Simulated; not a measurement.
# Ti3Cd2: what a guessed cell relaxes into, part 2 of 2

Aim: relax a trial structure of Ti3Cd2 and see where it ends.

DFT PBE, scalar-relativistic, plane waves, PAW. Earlier steps stand in the parts before.

### Step 4. Spin check on a coarse mesh

The input, input.yaml:

```yaml
crystal:
  lattice:
    - [4.9622051301, 0.0, 0.0]
    - [0.0, 4.9622051301, 0.0]
    - [0.0, 0.0, 4.9622051301]
  atoms:
    - { symbol: Ti, position: [0.0, 0.5, 0.5], spin: 1.0 }
    - { symbol: Ti, position: [0.5, 0.0, 0.5], spin: 1.0 }
    - { symbol: Ti, position: [0.5, 0.5, 0.0], spin: 1.0 }
    - { symbol: Cd, position: [0.5, 0.5, 0.5] }
    - { symbol: Cd, position: [0.0, 0.0, 0.0] }
basis:
  ecutwfc: 420
kpoints:
  mp_grid: { grid: [4, 4, 4] }
hamiltonian:
  xc: pbe
scf:
  occupations: { method: gaussian, width: 0.1 }
  lower_state_search: "off"
output:
  forces: true
  stress: true
  eigenvalues: true
  populations: true
magnetization:
  spin_polarized: true
```

The run is started by

```bash
$ dft run input.yaml --threads 1 --pin off --max-ram 2048MiB --backend cpu --events-out ev --progress --plain --runs-dir out
```

The program printed (excerpt; [...] marks lines left out):

```text
[...]
SCF converged after 36 iterations
Magnetization: -0.0000 μB (38.0000 up, 38.0000 down)
Absolute magnetization: 0.0000 μB (∫|ρ↑−ρ↓|, with the PAW one-centre terms)
Spin contamination: 0.0000 ħ² per cell (⟨S²⟩ above its minimum at these occupations)
Per-site moments (μB) at R_I (Å): [(5.049925751339379e-7, 1.023454808083125), (5.049925753848679e-7, 1.023454808083125), (5.049925751151068e-7, 1.023454808083125), (-5.996361891921198e-7, 1.023454808083125), (-3.5800194711942857e-6, 1.4473836700671083)]
Free energy (F): -24002.304473 eV
[...]
E sigma→0 (E₀):  -24002.291364 eV
Entropy (-TS):   -0.026218 eV (-5.244 meV/atom)
Fermi energy:    9.911066 eV
[...]
--- Forces (eV/Å), atoms counted from 1 ---
  atom   1  Ti     0.00000000     0.00000000    -0.00000000
  atom   2  Ti     0.00000000    -0.00000000     0.00000000
  atom   3  Ti     0.00000000     0.00000000     0.00000000
  atom   4  Cd     0.00000000     0.00000000    -0.00000000
  atom   5  Cd    -0.00000000     0.00000000    -0.00000000
[...]
--- Stress (GPa, compression-positive) ---
        0.243350       0.000000       0.000000
       -0.000000       0.243350       0.000000
        0.000000       0.000000       0.243350
  P = ⅓ Tr σ = 0.2434 GPa (2.434 kbar)
--- Band table (eV; the first three rows and the last of 20) ---
[...]
--- Löwdin populations: 5 sites ---
  site symbol       q [e]    m [muB]
     0     Ti     12.0473     0.0000
     1     Ti     12.0473     0.0000
     2     Ti     12.0473     0.0000
     3     Cd     19.0480    -0.0000
     4     Cd     19.2290    -0.0000
  spilling = 0.020803 (of n_electrons = 76.000000)
```

It took 14 s on 1 thread of Intel Xeon Platinum 8488C (Sapphire Rapids), shared host; peak memory 0.49 GiB.

Per atom:

```
atom  Löwdin electrons
 Ti1             12.05
 Ti2             12.05
 Ti3             12.05
 Cd4             19.05
 Cd5             19.23
```

The Löwdin counts miss 1.58 of the 76 electrons, which the atomic orbitals do not span, so they are no charges.

The same cell is solved with trial moments on Ti. The largest site moment that stays is 0.00 μB and the cell's total 0.00 μB. The workflow keeps spin only above 0.25 μB on a site, so the next run goes without spin.

### Step 5. Final relaxation

The end of the coarse run is made exact in the group found at a tolerance of 0.06 Å and reduced to its primitive cell.

The input, input.yaml:

```yaml
crystal:
  lattice:
    - [4.9622051301, 0.0, 0.0]
    - [0.0, 4.9622051301, 0.0]
    - [0.0, 0.0, 4.9622051301]
  atoms:
    - { symbol: Ti, position: [0.0, 0.5, 0.5] }
    - { symbol: Ti, position: [0.5, 0.0, 0.5] }
    - { symbol: Ti, position: [0.5, 0.5, 0.0] }
    - { symbol: Cd, position: [0.5, 0.5, 0.5] }
    - { symbol: Cd, position: [0.0, 0.0, 0.0] }
basis:
  ecutwfc: 420
kpoints:
  mp_grid: { grid: [8, 8, 8] }
hamiltonian:
  xc: pbe
scf:
  occupations: { method: gaussian, width: 0.1 }
output:
  forces: true
  stress: true
  eigenvalues: true
relax:
  adjacent_minimum: "off"
  f_tol: 0.01
  max_steps: 80
  cell: { stress_tol: 0.05 }
```

The run is started by

```bash
$ dft run input.yaml --threads 1 --pin off --max-ram 2048MiB --backend cpu --events-out ev --progress --plain --runs-dir out
```

The program printed (excerpt; [...] marks lines left out):

```text
Warning: RAYON_NUM_THREADS=1 ignored (pool sized by the plan → 1); use --threads N
[...]
[... 4 set-up lines as earlier in the session ...]
[...]
Crystal: 5 atoms, lattice volume = 122.187 Å³
Basis set: ecut = 420 eV, 2373 PW (Γ), exchange–correlation on 72×72×72 points (8 copies of the dense FFT grid, shifted against one another)
Bands: 46, of which v1, the nominal top of the filled ones, is band 38 counted from 1 (37 counted from 0)
[... 1 set-up line as earlier in the session ...]
Space group: Pm-3m (ITA 221), of the structure as read, at distance tolerance 5.0e-5 Å
k-points: 35 of 512
[...]
SCF iter   1: F=—  HF=-24002.326483 eV  |F-HF|=—  |Δ(HF+E_count)|=         —  Δρ=1.30e-2  dr2=2.11e-1  ethr=1.77e-3  ⟨swp⟩=5.1  Hψ=4996  notcnv=0
[...]
       -0.017307       0.000000       0.000000
        0.000000      -0.017307       0.000000
        0.000000       0.000000      -0.017307
  P = ⅓ Tr σ = -0.0173 GPa (-0.173 kbar)
--- Band table (eV; the first three rows and the last of 35) ---
[...]
--- Relaxed structure (2 steps of the walk, 2 accepted, 1 SCFs on fresh bases) ---
  F+E_penalty+E_count = -24002.30364054 eV   max|allowed force component| = 2.635e-29 eV/Å   (the final SCF, on the basis selected at the relaxed cell)
  cell:  # Å, volume = 122.8327 Å³
    - [4.970933941804264, -1.2839532962581572e-34, -1.6049416203226965e-35]
    - [-1.2839532962581572e-34, 4.970933941804264, 1.6049416203226965e-35]
    - [-3.209883240645393e-35, 1.6049416203226965e-35, 4.970933941804264]
  atoms:
    - { symbol: Ti, position: [-1.3948054455987714e-36, 0.5, 0.5] }
    - { symbol: Ti, position: [0.5, 3.335404326431821e-37, 0.5] }
    - { symbol: Ti, position: [0.5, 0.5, 1.5160928756508355e-38] }
    - { symbol: Cd, position: [0.5, 0.5, 0.5] }
    - { symbol: Cd, position: [-4.346132910199063e-37, 1.8193114507810033e-37, 1.6677021632159196e-37] }
```

It took 23 s on 1 thread of Intel Xeon Platinum 8488C (Sapphire Rapids), shared host; peak memory 0.55 GiB.

Step by step:

| step | energy from step 1 (eV/cell) | largest force component (eV/Å) | pressure (GPa) | volume (Å³) |
| --- | --- | --- | --- | --- |
| 1 | 0.0000 | 0.0000 | 0.31 | 122.19 |
| 2 | -0.0005 | 0.0000 | -0.02 | 122.83 |
| 3 | -0.0006 | 0.0000 | -0.02 | 122.83 |

Step 1 is the start. Step 3 repeats the geometry before it on a plane-wave basis chosen anew for that cell, so its energy need not be comparable with the rows above.

|  | before | after | change |
| --- | --- | --- | --- |
| a (Å) | 4.962 | 4.971 | +0.2 % |
| b (Å) | 4.962 | 4.971 | +0.2 % |
| c (Å) | 4.962 | 4.971 | +0.2 % |
| volume (Å³/atom) | 24.44 | 24.57 | +0.5 % |
| shortest distance (Å) | 2.481 | 2.485 | +0.2 % |
| space group (0.01 Å) | Pm-3m | Pm-3m | same |

Forces and stress were held to the start's 48 operations: a distortion of lower symmetry was not tested.

### Step 6. Outcome

What follows sums up all 2 parts. Changes of volume or cell count from the first structure of part 1.

| quantity | value |
| --- | --- |
| symmetry at the end (tolerance 0.05 Å) | space group Pm-3m (No. 221) |
| conventional cell | a = 4.971 Å, b = 4.971 Å, c = 4.971 Å, α = 90.00°, β = 90.00°, γ = 90.00° |
| volume | 24.57 Å³/atom |
| energy over the elements | +1.12 eV/atom |
| gap on the mesh | none (metal) |

In words: The space group Pm-3m (No. 221) is kept, and the volume per atom grows by 22.5 % from the first guess. With a positive formation energy it can't be a ground state. No finished test with a distortion of lower symmetry is shown, so the end may be a saddle point. Other magnetic orders were not searched.
